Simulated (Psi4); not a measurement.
**SiCNClF2 (SMILES N#C[Si](F)(F)Cl) at B3LYP/6-31G(d) (Cartesian functions)**

Aim: the energy change on altering one bond length of SiCNClF2 at B3LYP/6-31G* (Cartesian functions), from 2 runs. 

The calculation is run with Psi4 1.11.

3 further runs of the same task are left out: 2 that didn't finish, 1 set aside as unsound or not needed.

### 1 Starting point

SiCNClF2 has 6 atoms, charge 0, and is taken as a singlet. SMILES: `N#C[Si](F)(F)Cl`. Geometry: relaxed at PBE0-D4/def2-TZVP.

Bond lengths: N1–C2 1.150 Å, C2–Si3 1.827 Å, Si3–F4 1.567 Å, Si3–F5 1.567 Å, Si3–Cl6 1.998 Å. Angles: N1–C2–Si3 179.1°, C2–Si3–F4 108.2°, C2–Si3–F5 108.2°, C2–Si3–Cl6 110.3°, F4–Si3–F5 108.8°, F4–Si3–Cl6 110.6°, F5–Si3–Cl6 110.6°.

### 2 Energy and forces at B3LYP/6-31G(d) (Cartesian functions)

Contents of cclf2nsi.xyz:

```xyz
6
CClF2NSi
N      1.925400    -1.092200     1.077400
C      1.030100    -0.609300     0.540000
Si    -0.394400     0.176700    -0.290300
F     -1.487900    -0.920300    -0.527700
F      0.087600     0.719200    -1.679000
Cl    -1.118900     1.661900     0.833400
```

Contents of run_ase.py:

```python
import numpy as np
from ase.calculators.psi4 import Psi4
from ase.io import read

mol = read('cclf2nsi.xyz')
calc = Psi4(atoms=mol, method='b3lyp', basis='6-31G*', memory='2200MB', num_threads=1, charge=0, multiplicity=1, label='cclf2nsi')
calc.psi4.set_options({'puream': False, 'e_convergence': 1e-09, 'd_convergence': 1e-08, 'scf_type': 'pk', 'dft_radial_points': 99, 'dft_spherical_points': 590})
mol.calc = calc

forces = mol.get_forces()
print(f'energy: {mol.get_potential_energy():.6f} eV')
print('forces / eV A^-1')
print(np.round(forces, 5))
```

On the command line:

```
python run_ase.py
```

cclf2nsi.dat:

```text
[...]
  Running in c1 symmetry.
[...]
  Nuclear repulsion =  351.977762816507550
[...]
  Multiplicity = 1
[...]
  Nalpha       = 31
  Nbeta        = 31
[...]
    Number of basis functions: 98
[...]
   @RKS iter   1: -1042.21870871007104   -3.91516e-01   6.68370e-03 DIIS/ADIIS
[...]
   @RKS iter  11: -1042.39215249048152   -2.56932e-11   8.16158e-09 DIIS
[...]
    Orbital Energies [Eh]
    ---------------------
    Doubly Occupied:
       1A   -101.586611     2A    -66.295386     3A    -24.750021
       4A    -24.749981     5A    -14.381529     6A    -10.245233
       7A     -9.506873     8A     -7.268232     9A     -7.261773
      10A     -7.261756    11A     -5.431925    12A     -3.792097
      13A     -3.791875    14A     -3.790326    15A     -1.255296
      16A     -1.235760    17A     -0.941336    18A     -0.885485
      19A     -0.642181    20A     -0.559486    21A     -0.543744
      22A     -0.519331    23A     -0.485017    24A     -0.478575
      25A     -0.467044    26A     -0.447557    27A     -0.396273
      28A     -0.387961    29A     -0.384542    30A     -0.374976
      31A     -0.369083
[...]
  @RKS Final Energy: -1042.39215249048152
   => Energetics <=
    Nuclear Repulsion Energy =            351.9777628165075498
    One-Electron Energy =               -2140.2385560736884145
    Two-Electron Energy =                 812.4410676323728921
    DFT Exchange-Correlation Energy =     -66.5724268656735774
    Empirical Dispersion Energy =           0.0000000000000000
    VV10 Nonlocal Energy =                  0.0000000000000000
    Total Energy =                      -1042.3921524904815215
[...]
 Multipole Moments:
 ------------------------------------------------------------------------------------
     Multipole            Electronic (a.u.)      Nuclear  (a.u.)        Total (a.u.)
 ------------------------------------------------------------------------------------
 L = 1.  Multiply by 2.5417464519 to convert [e a0] to [Debye]
 Dipole X            :         -2.0549204            1.5101730           -0.5447475
 Dipole Y            :          0.8970465           -0.5214814            0.3755651
 Dipole Z            :         -1.5351132            1.3238881           -0.2112251
 Magnitude           :                                                    0.6945610
[...]
  -Total Gradient:
     Atom            X                  Y                   Z
    ------   -----------------  -----------------  -----------------
       1       -0.022135673922     0.011974233624    -0.013242559318
       2        0.020427003745    -0.011250125766     0.011949293357
       3       -0.008856714222     0.002803871548    -0.008332957553
       4        0.011487304756     0.011224433683     0.002041533465
       5       -0.005113282032    -0.006051117672     0.014232721969
       6        0.004165987047    -0.008655911899    -0.006618101526
[...]
```

The script printed:

```text
energy: -28364.935250 eV
forces / eV A^-1
[[ 1.13826 -0.61574  0.68096]
 [-1.0504   0.5785  -0.61446]
 [ 0.45543 -0.14418  0.4285 ]
 [-0.5907  -0.57718 -0.10498]
 [ 0.26294  0.31116 -0.73188]
 [-0.21422  0.4451   0.34032]]
```

It took 34 s on 1 thread of AMD EPYC 7R43 (Zen 3), shared host; peak memory 1.1 GiB.

### 3 The distorted shape: a single-point energy at B3LYP/6-31G(d) (Cartesian functions)

Contents of calc.py:

```python
import psi4

psi4.set_memory(2200000000)
psi4.set_num_threads(1)
psi4.core.set_output_file('psi4.out', False)

m = psi4.geometry("""
0 1
N      1.539796    -1.526205     2.188372
C      0.644496    -1.043305     1.650972
Si    -0.780004    -0.257305     0.820672
F     -1.873504    -1.354305     0.583272
F      0.087600     0.719200    -1.679000
Cl    -1.504504     1.227895     1.944372
symmetry c1
""")

options = {'basis': '6-31G*', 'puream': False, 'e_convergence': 1e-09, 'd_convergence': 1e-08, 'scf_type': 'pk', 'dft_radial_points': 99, 'dft_spherical_points': 590}
psi4.set_options(options)

energy_value = psi4.energy("b3lyp", molecule=m)
print(f'b3lyp energy: {energy_value:.10f} Eh')
for k, v in sorted(psi4.core.scalar_variables().items()):
    print(f'{k:45s} {v:18.10f}')
```

On the command line:

```
python calc.py
```

psi4.out:

```text
[...]
  Running in c1 symmetry.
[...]
  Nuclear repulsion =  316.171380276584557
[...]
  Multiplicity = 1
[...]
  Nalpha       = 31
  Nbeta        = 31
[...]
    Number of basis functions: 98
[...]
   @RKS iter   1: -1041.85802833875277   -4.49400e-01   8.44815e-03 ADIIS/DIIS
[...]
   @RKS iter  17: -1042.18911574220397    2.27374e-13   6.17343e-09 DIIS
[...]
    Orbital Energies [Eh]
    ---------------------
    Doubly Occupied:
       1A   -101.625642     2A    -66.342653     3A    -24.788989
       4A    -24.614885     5A    -14.412496     6A    -10.278955
       7A     -9.544819     8A     -7.306708     9A     -7.299759
      10A     -7.299299    11A     -5.476470    12A     -3.837096
      13A     -3.836086    14A     -3.834382    15A     -1.280796
      16A     -1.029307    17A     -0.970283    18A     -0.919419
      19A     -0.667576    20A     -0.579926    21A     -0.537000
      22A     -0.524850    23A     -0.489814    24A     -0.427510
      25A     -0.422764    26A     -0.416331    27A     -0.405442
      28A     -0.398624    29A     -0.321055    30A     -0.302289
      31A     -0.302171
[...]
  @RKS Final Energy: -1042.18911574220397
   => Energetics <=
    Nuclear Repulsion Energy =            316.1713802765845571
    One-Electron Energy =               -2068.3092742081717006
    Two-Electron Energy =                 776.3687600956770893
    DFT Exchange-Correlation Energy =     -66.4199819062938843
    Empirical Dispersion Energy =           0.0000000000000000
    VV10 Nonlocal Energy =                  0.0000000000000000
    Total Energy =                      -1042.1891157422039669
[...]
 Multipole Moments:
 ------------------------------------------------------------------------------------
     Multipole            Electronic (a.u.)      Nuclear  (a.u.)        Total (a.u.)
 ------------------------------------------------------------------------------------
 L = 1.  Multiply by 2.5417464519 to convert [e a0] to [Debye]
 Dipole X            :         -2.2310807            1.3070290           -0.9240517
 Dipole Y            :          0.6578742           -0.7501240           -0.0922498
 Dipole Z            :         -0.6323818            1.9091705            1.2767887
 Magnitude           :                                                    1.5787878
[...]
```

Standard output:

```text
b3lyp energy: -1042.1891157422 Eh
CURRENT ENERGY                                  -1042.1891157422
CURRENT REFERENCE ENERGY                        -1042.1891157422
DD SOLVATION ENERGY                                 0.0000000000
DFT FUNCTIONAL TOTAL ENERGY                     -1042.1891157422
DFT TOTAL ENERGY                                -1042.1891157422
DFT VV10 ENERGY                                     0.0000000000
DFT XC ENERGY                                     -66.4199819063
GRID ELECTRONS ALPHA                               31.0000017460
GRID ELECTRONS BETA                                31.0000017460
GRID ELECTRONS TOTAL                               62.0000034920
NUCLEAR REPULSION ENERGY                          316.1713802766
ONE-ELECTRON ENERGY                             -2068.3092742082
PCM POLARIZATION ENERGY                             0.0000000000
PE ENERGY                                           0.0000000000
SCF ITERATION ENERGY                            -1042.1891157422
SCF ITERATIONS                                     17.0000000000
SCF TOTAL ENERGY                                -1042.1891157422
TWO-ELECTRON ENERGY                               776.3687600957
XC GRID RADIAL POINTS                              99.0000000000
XC GRID SPHERICAL POINTS                          590.0000000000
XC GRID TOTAL POINTS                           334526.0000000000
```

Run time: 24 s. Hardware: 1 thread of AMD EPYC 7R43 (Zen 3), shared host; peak memory 1 GiB.

### 4 Outcome

Level: B3LYP/6-31G* (Cartesian functions).

| quantity | value |
| --- | --- |
| first shape: total energy | -1042.39215 Eh |
| first shape: dipole moment | 1.77 D |
| first shape: HOMO energy | -10.04 eV |
| first shape: LUMO energy | -1.30 eV |
| first shape: HOMO–LUMO gap | 8.74 eV |
| first shape: largest force on an atom | 1.462 eV/Å |
| distorted shape: total energy | -1042.18912 Eh |
| distorted shape: dipole moment | 4.01 D |
| distorted shape: HOMO energy | -8.22 eV |
| distorted shape: LUMO energy | -5.06 eV |
| distorted shape: HOMO–LUMO gap | 3.16 eV |
| energy change with the Si3–F5 bond stretched from 1.567 to 2.820 Å | 5.525 eV |

**Reading.** One bond (distorted shape) is far stretched, which a spin-restricted single reference describes badly; a broken-symmetry solution may lie lower. With the Si3–F5 bond stretched from 1.567 to 2.820 Å the energy rises by 5.52 eV (127 kcal/mol). The first shape isn't relaxed at this level, so the change isn't measured from a minimum. A restricted reference can't describe the breaking bond well at this length. The largest force (first shape) is 1.46 eV/Å: the shape isn't a stationary point for this species at this level.
